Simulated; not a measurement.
# CH5ClOSiSn: single point from an input written key by key

The task is a single point from an input written key by key, for CH5ClOSiSn.

Computed with an electronic-structure code through its Python package. Level of theory: B97M-V/def2-SVP.

### 1 Starting point

Bond lengths: Cl1–Si2 2.046 Å, Si2–O3 1.699 Å, O3–C4 1.504 Å, Si2–Sn5 2.438 Å, C4–Sn5 2.172 Å, Si2–H6 1.474 Å, C4–H7 1.078 Å, C4–H8 1.107 Å, Sn5–H9 1.803 Å, Sn5–H10 1.714 Å. Angles (14 of 19 angles, heavy atoms first): Cl1–Si2–O3 108.7°, Cl1–Si2–Sn5 111.6°, O3–Si2–Sn5 88.4°, Si2–O3–C4 102.0°, O3–C4–Sn5 104.3°, Si2–Sn5–C4 65.2°, Cl1–Si2–H6 116.5°, O3–Si2–H6 113.5°, Sn5–Si2–H6 114.8°, O3–C4–H7 110.4°, O3–C4–H8 107.2°, Sn5–C4–H7 112.6°, Sn5–C4–H8 109.1°, Si2–Sn5–H9 112.3°.

No structure file is read: the coordinates are typed or built in the script.

### 2 The script

Contents of ch5closisn.py:

```python
"""CH5ClOSiSn through the session interface."""

import dft as az
import numpy as np

deck = {
    "crystal": {
        "periodic": [False, False, False],
        "atoms": [
            {"symbol": "Cl", "position_ang": [-2.8973, -0.2079, -0.5436]},
            {"symbol": "Si", "position_ang": [-1.2415, -0.0827, 0.6516]},
            {"symbol": "O", "position_ang": [-0.3139, -1.4907, 0.4457]},
            {"symbol": "C", "position_ang": [0.9421, -0.9497, -0.1801]},
            {"symbol": "Sn", "position_ang": [0.5489, 1.1717, -0.4268]},
            {"symbol": "H", "position_ang": [-1.4755, 0.2645, 2.0645]},
            {"symbol": "H", "position_ang": [1.7915, -1.1422, 0.4555]},
            {"symbol": "H", "position_ang": [1.0393, -1.4181, -1.1779]},
            {"symbol": "H", "position_ang": [1.4965, 2.1574, 0.749]},
            {"symbol": "H", "position_ang": [0.193, 1.6464, -2.0349]},
        ],
    },
    "basis": {"gaussian": {"orbitals": "def2-SVP"}},
    "hamiltonian": {"xc": {"name": "B97M-V"}},
    "output": {"forces": True},
}
session = az.Session.from_dict(deck)
report = session.plan(threads=1).execute().report

for key in ("converged", "free_energy_ev", "reference_energy_ev", "n_frozen", "n_occupied", "n_virtual"):
    print(f"{key:22s} {report[key]}")
symbols = ["Cl", "Si", "O", "C", "Sn", "H", "H", "H", "H", "H"]
state = report["mean_field"]["state"]
print(f"mean field: {state['energy']['hartree']:.7f} Ha, <S^2> = {abs(state['spin_squared']):.4f}, stability: {state.get('stability', {}).get('kind')}")

forces = np.array(report["forces_ev_ang"])
print("largest force", round(float(np.linalg.norm(forces, axis=1).max()), 4), "eV/A, rms", round(float(np.sqrt((forces ** 2).mean())), 4))
charges = report["charge_distribution"]
dipole = np.array(charges["dipole_moment_e_ang"]) * 4.803205
print("dipole (D): {:.3f} {:.3f} {:.3f}, length {:.3f}".format(*dipole, np.linalg.norm(dipole)))
print("atom  Mulliken   Lowdin")
for symbol, m, l in zip(symbols, charges["mulliken_charges_e"], charges["lowdin_charges_e"]):
    print(f"{symbol:4s} {m:9.3f} {l:8.3f}")
```

### 3 The run

The run is started by

```sh
$ python ch5closisn.py
```

What it wrote:

```text
converged              True
free_energy_ev         -29382.68601282879
reference_energy_ev    -29382.68601282879
n_frozen               0
n_occupied             [36, 36]
n_virtual              [79, 79]
mean field: -1079.7937947 Ha, <S^2> = 0.0000, stability: minimum
largest force 1.9357 eV/A, rms 0.6458
dipole (D): 1.848 1.502 -0.363, length 2.409
atom  Mulliken   Lowdin
Cl      -0.277    0.086
Si       0.658    0.081
O       -0.543   -0.097
C        0.008    0.007
Sn       0.277    0.184
H       -0.101   -0.097
H        0.070   -0.012
H        0.073   -0.001
H       -0.093   -0.077
H       -0.073   -0.074
```

It took 24 s on 1 thread of Arm Neoverse V2, shared host; peak memory 0.29 GiB.

### 4 The run's own record

From the engine's report, whether the script printed it or not:

```tsv
item	value
SCF cycles in all	18
orbitals	115
total energy (eV)	-29382.68601
```

### 5 Again, from the shell

Run from a file, the same calculation prints its log.

Contents of input.yaml:

```yaml
crystal:
  periodic: [false, false, false]
  atoms:
    - { symbol: Cl, position_ang: [-2.8973, -0.2079, -0.5436] }
    - { symbol: Si, position_ang: [-1.2415, -0.0827, 0.6516] }
    - { symbol: O, position_ang: [-0.3139, -1.4907, 0.4457] }
    - { symbol: C, position_ang: [0.9421, -0.9497, -0.1801] }
    - { symbol: Sn, position_ang: [0.5489, 1.1717, -0.4268] }
    - { symbol: H, position_ang: [-1.4755, 0.2645, 2.0645] }
    - { symbol: H, position_ang: [1.7915, -1.1422, 0.4555] }
    - { symbol: H, position_ang: [1.0393, -1.4181, -1.1779] }
    - { symbol: H, position_ang: [1.4965, 2.1574, 0.749] }
    - { symbol: H, position_ang: [0.193, 1.6464, -2.0349] }
basis:
  gaussian: { orbitals: def2-SVP }
hamiltonian:
  xc: { name: B97M-V }
output:
  forces: true
```

The run is started by

```sh
$ dft run input.yaml --threads 1 --pin off --max-ram 4096MiB --backend cpu --events-out ev --progress --plain --runs-dir out
```

What it wrote:

```text
Warning: RAYON_NUM_THREADS=1 ignored (pool sized by the plan → 1); use --threads N
Engine: dft, aarch64-unknown-linux-gnu
Functional definition: B97M-V
  parameter cx00 = 1.000
  parameter cx01 = 1.308
  parameter cx02 = 1.901
  parameter cx10 = 0.416
  parameter cx11 = 3.070
  parameter css00 = 1.000
  parameter css02 = -1.855
  parameter css10 = -5.668
  parameter css32 = -20.497
  parameter css42 = -20.364
  parameter cos00 = 1.000
  parameter cos01 = 1.573
  parameter cos03 = -6.298
  parameter cos10 = 2.535
  parameter cos32 = -6.427
  parameter b = 6.0
  parameter c = 0.01
  gx(w, u) = cx00 + cx01*u + cx02*u^2 + (cx10 + cx11*u)*w
  gss(w, u) = css00 + css02*u^2 + css10*w + (css32*w^3 + css42*w^4)*u^2
  gos(w, u) = cos00 + cos01*u + cos03*u^3 + cos10*w + cos32*w^3*u^2
  exchange = spin_sum(e_x_unif_s*gx(b97_w, b97_u_x))
  correlation = spin_sum(e_c_pw_mod_same_spin*gss(b97_w, b97_u_same))
      + integral(e_c_pw_mod_opposite_spin*gos(b97_w_opposite, b97_u_opposite)) + vv10(b, c)
1273 factors; their error is unknown
mean field evaluation 1: about -29377.0206 eV, gradient 4.9e1 eV
mean field evaluation 2: about -29337.4026 eV, gradient 1.4e2 eV
mean field evaluation 4: about -29382.3672 eV, gradient 1.4e1 eV
mean field evaluation 8: about -29382.7496 eV, gradient 1.8e-1 eV
mean field evaluation 16: about -29382.6860 eV, gradient 1.1e-4 eV
mean field -29382.68595429 eV, -1079.7937925202 hartree, gradient 4.4e-5 eV, S^2 0.000000; 0 other end points of the search recorded, 0 dependent functions left out
the calculation of the forces begins
reference -29382.68601283 eV, -1079.7937946716 hartree; 36, 36 occupied and 79, 79 virtual orbitals, 1273 factors
Total energy: -29382.68601283 eV, -1079.7937946716 hartree
Atom 0 at    -2.897300    -0.207900    -0.543600 Å, force    -0.687503    -0.140494     0.046785 eV/Å
Atom 1 at    -1.241500    -0.082700     0.651600 Å, force    -0.081492    -0.535183     0.237656 eV/Å
Atom 2 at    -0.313900    -1.490700     0.445700 Å, force     1.063990     1.576662    -0.359068 eV/Å
Atom 3 at     0.942100    -0.949700    -0.180100 Å, force    -1.073730    -1.276533    -0.603810 eV/Å
Atom 4 at     0.548900     1.171700    -0.426800 Å, force     0.591325     1.309584     0.505340 eV/Å
Atom 5 at    -1.475500     0.264500     2.064500 Å, force    -0.577184    -0.311194     0.350014 eV/Å
Atom 6 at     1.791500    -1.142200     0.455500 Å, force     0.439999    -0.401399     0.282647 eV/Å
Atom 7 at     1.039300    -1.418100    -1.177900 Å, force     0.238156    -0.134908     0.473138 eV/Å
Atom 8 at     1.496500     2.157400     0.749000 Å, force    -0.278989    -0.301480    -0.905796 eV/Å
Atom 9 at     0.193000     1.646400    -2.034900 Å, force     0.365429     0.214946    -0.026906 eV/Å
Dipole moment:     0.384739     0.312701    -0.075655 e Å
```

Run time: 24 s. Hardware: 1 thread of Arm Neoverse V2, shared host; peak memory 0.24 GiB.

Script and command line differ by 0.000 meV in the energy.

### 6 Outcome

```
     quantity           value
 total energy  -29382.6860 eV
largest force      1.936 eV/Å
dipole moment          2.41 D
```

What this shows: Forces reach 1.94 eV/Å, so the atoms aren't at rest. Reading the output:
- The geometry is a force-field or estimated start, not a minimum of this method, and the basis set is short of its limit.
- def2 sets replace the cores of elements past krypton by effective core potentials.
- The Löwdin charges here are taken after orthogonalising the functions within each atom; they differ from plain Löwdin charges, and their signs can be unphysical.
